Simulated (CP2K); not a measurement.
# C2H7NSi (SMILES C=N[SiH2]C) at PM6

What is the vertical ionisation energy of C2H7NSi at PM6? 

The results are computed with CP2K 2026.2.

3 further runs of the same task are left out: 1 that didn't finish, 2 set aside as unsound or not needed. Runs told in other sessions of the task aren't counted.

## (1) The system as given

C2H7NSi: 11 atoms, total charge 0, spin state singlet. As SMILES, `C=N[SiH2]C`. The shape is that of a PBE0-D4/def2-TZVP optimisation. This is one conformer, not always the lowest.

Bond lengths: C1–N2 1.257 Å, N2–Si3 1.747 Å, Si3–C4 1.862 Å, C1–H5 1.097 Å, C1–H6 1.103 Å, Si3–H7 1.497 Å, Si3–H8 1.486 Å, C4–H9 1.092 Å, C4–H10 1.093 Å, C4–H11 1.092 Å. Some angles: C1–N2–Si3 124.0°, N2–Si3–C4 108.8°, N2–C1–H5 120.4°, N2–C1–H6 124.2°, N2–Si3–H7 110.9°, N2–Si3–H8 106.9°, C4–Si3–H7 110.6°, C4–Si3–H8 110.8°, Si3–C4–H9 110.4°, Si3–C4–H10 110.6°.

## (2) The energy at PM6

job.inp reads:

```
&GLOBAL
  PROJECT_NAME job
  RUN_TYPE ENERGY
  PRINT_LEVEL MEDIUM
&END GLOBAL

&FORCE_EVAL
  METHOD QS
  &DFT
    &QS
      METHOD PM6
      EPS_DEFAULT 1.0E-10
      &SE
        &COULOMB
          CUTOFF [angstrom] 50
          RC_RANGE [angstrom] 0
        &END COULOMB
        &EXCHANGE
          CUTOFF [angstrom] 50
          RC_RANGE [angstrom] 0
        &END EXCHANGE
      &END SE
    &END QS
    ! no periodic images
    &POISSON
      PERIODIC NONE
      POISSON_SOLVER ANALYTIC
    &END POISSON
    ! SCF settings
    &SCF
      SCF_GUESS ATOMIC
      EPS_SCF 1.0E-07
      MAX_SCF 80
      ADDED_MOS 2
      &DIAGONALIZATION
        ALGORITHM STANDARD
      &END DIAGONALIZATION
      &MIXING
        METHOD DIRECT_P_MIXING
        ALPHA 0.4
      &END MIXING
    &END SCF
    &PRINT
      &MOMENTS
        PERIODIC F
        REFERENCE COM
        MAX_MOMENT 1
      &END MOMENTS
      &MO ON
        ENERGIES T
        OCCUPATION_NUMBERS T
        NDIGITS 6
        &EACH
          QS_SCF 0
        &END EACH
        ADD_LAST NUMERIC
      &END MO
      &HIRSHFELD OFF
      &END HIRSHFELD
    &END PRINT
  &END DFT
  ! structure
  &SUBSYS
    &CELL
      ABC 13.6 15.3 13.5
      PERIODIC NONE
    &END CELL
    &COORD
      C     -0.763200     2.027200     0.389900
      N     -0.749500     1.001600    -0.336400
      Si    -0.379200    -0.602800     0.247400
      C      1.068600    -1.271000    -0.713200
      H     -0.997700     3.009000    -0.039500
      H     -0.550300     2.023600     1.471900
      H     -0.075100    -0.581600     1.713400
      H     -1.590400    -1.434700     0.023400
      H      0.849500    -1.270200    -1.783000
      H      1.292800    -2.296000    -0.407900
      H      1.959900    -0.662200    -0.545500
    &END COORD
    &TOPOLOGY
      &CENTER_COORDINATES
      &END CENTER_COORDINATES
    &END TOPOLOGY
  &END SUBSYS
&END FORCE_EVAL
```

Started as:

```sh
$ OMP_NUM_THREADS=1 cp2k.psmp -i job.inp -o job.out
```

Output:

```text
CP2K| version string:                                       CP2K version 2026.2
[...]
 GLOBAL| Method name                                                        CP2K
[...]
 GLOBAL| Run type                                                         ENERGY
[...]
                             - Atoms:                                         11
[...]
                             - Spherical basis functions:                     28
[...]
 Number of electrons:                                                         24
[...]
     1 P_Mix/Diag. 0.40E+00    0.0     0.82377595       -15.0591177996 -1.51E+01
[...]
    26 DIIS/Diag.  0.71E-07    0.0     0.00000005       -21.7702326749 -9.95E-14
  *** SCF run converged in    26 steps ***
  Core-core repulsion energy [eV]:                           1363.93472672501139
  Core Hamiltonian energy [eV]:                              -935.20426215143527
  Two-electron integral energy [eV]:                        -2042.25724507241330
  Electronic energy [eV]:                                   -1956.33288468764158
  Total energy [eV]:                                         -592.39815796263031
  Atomic reference energy [eV]:                               592.74843331010709
  Heat of formation [kcal/mol]:                                 8.07754204480448
[...]
 SE_DIPOLE| Moment [Debye]         -0.69542108      -0.78996794      -1.50987249
 SE_DIPOLE| Derivative [a.u.]       0.00000000       0.00000000       0.00000000
 ENERGY| Total FORCE_EVAL ( QS ) energy [hartree]            -21.770232674877292
[...]
```

It took 1 s on 1 thread of AMD EPYC 7B13 (Zen 3), shared host; peak memory 0.26 GiB.

## (3) The doublet cation at the same level

mol.inp reads:

```
&global
   project mol
   run_type ENERGY
   print_level MEDIUM
&end

&force_eval
   method Quickstep
   &dft
      charge 1
      multiplicity 2
      lsd T
      ! Quickstep
      &qs
         method PM6
         eps_default 1.0E-10
         &se
            &coulomb
               cutoff [angstrom] 50
               rc_range [angstrom] 0
            &end
            &exchange
               cutoff [angstrom] 50
               rc_range [angstrom] 0
            &end
         &end
      &end
      &poisson
         periodic NONE
         poisson_solver ANALYTIC
      &end
      &scf
         scf_guess ATOMIC
         eps_scf 1.0E-07
         max_scf 80
         added_mos 2
         &diagonalization
            algorithm STANDARD
         &end
         &mixing
            method DIRECT_P_MIXING
            alpha 0.4
         &end
      &end
      ! extra output
      &print
         &moments
            periodic F
            reference COM
            max_moment 1
         &end
         &mo ON
            energies T
            occupation_numbers T
            ndigits 6
            &each
               qs_scf 0
            &end
            add_last NUMERIC
         &end
         &hirshfeld OFF
         &end
      &end
   &end
   &subsys
      ! box in angstrom
      &cell
         abc [angstrom] 13.6 15.3 13.5
         periodic NONE
      &end
      &coord
         C     -0.763200     2.027200     0.389900
         N     -0.749500     1.001600    -0.336400
         Si    -0.379200    -0.602800     0.247400
         C      1.068600    -1.271000    -0.713200
         H     -0.997700     3.009000    -0.039500
         H     -0.550300     2.023600     1.471900
         H     -0.075100    -0.581600     1.713400
         H     -1.590400    -1.434700     0.023400
         H      0.849500    -1.270200    -1.783000
         H      1.292800    -2.296000    -0.407900
         H      1.959900    -0.662200    -0.545500
      &end
      &topology
         &center_coordinates
         &end
      &end
   &end
&end
```

Started as:

```sh
$ OMP_NUM_THREADS=1 cp2k.psmp -i mol.inp -o mol.out
```

Output:

```text
CP2K| version string:                                       CP2K version 2026.2
[...]
 GLOBAL| Method name                                                        CP2K
[...]
 GLOBAL| Run type                                                         ENERGY
[...]
                             - Atoms:                                         11
[...]
                             - Spherical basis functions:                     28
[...]
 Number of electrons:                                                         12
[...]
     1 P_Mix/Diag. 0.40E+00    0.0     0.41804742       -14.7583005970 -1.48E+01
[...]
    28 DIIS/Diag.  0.11E-06    0.0     0.00000008       -21.4535988113 -1.35E-13
  *** SCF run converged in    28 steps ***
  Core-core repulsion energy [eV]:                           1363.93472672501139
  Core Hamiltonian energy [eV]:                              -905.17583175605068
  Two-electron integral energy [eV]:                        -2085.08201465554521
  Electronic energy [eV]:                                   -1947.71683908382329
  Total energy [eV]:                                         -583.78211235881179
  Atomic reference energy [eV]:                               592.74843331010709
  Heat of formation [kcal/mol]:                               206.76828955571568
[...]
 SE_DIPOLE| Moment [Debye]          1.12720138      -4.68439791      -1.61794753
 SE_DIPOLE| Derivative [a.u.]       0.00000000       0.00000000       0.00000000
 ENERGY| Total FORCE_EVAL ( QS ) energy [hartree]            -21.453598811298811
[...]
```

Wall time 1.1 s (1 thread of AMD EPYC 7B13 (Zen 3), shared host); peak memory 0.26 GiB.

## (4) Outcome

Level: PM6.

```
                                          quantity           value
                     singlet C2H7NSi: total energy    -21.77023 Eh
                    singlet C2H7NSi: dipole moment          1.84 D
                      singlet C2H7NSi: HOMO energy        -9.27 eV
                      singlet C2H7NSi: LUMO energy        -0.03 eV
                    singlet C2H7NSi: HOMO–LUMO gap         9.24 eV
                singlet C2H7NSi: heat of formation    8.1 kcal/mol
                      doublet cation: total energy    -21.45360 Eh
doublet cation: HOMO energy (highest over α and β)       -15.10 eV
 doublet cation: LUMO energy (lowest over α and β)        -8.04 eV
                 doublet cation: heat of formation  206.8 kcal/mol
vertical ionisation energy (to the doublet cation)        8.616 eV
```

The vertical ionisation energy comes to 8.62 eV (199 kcal/mol).
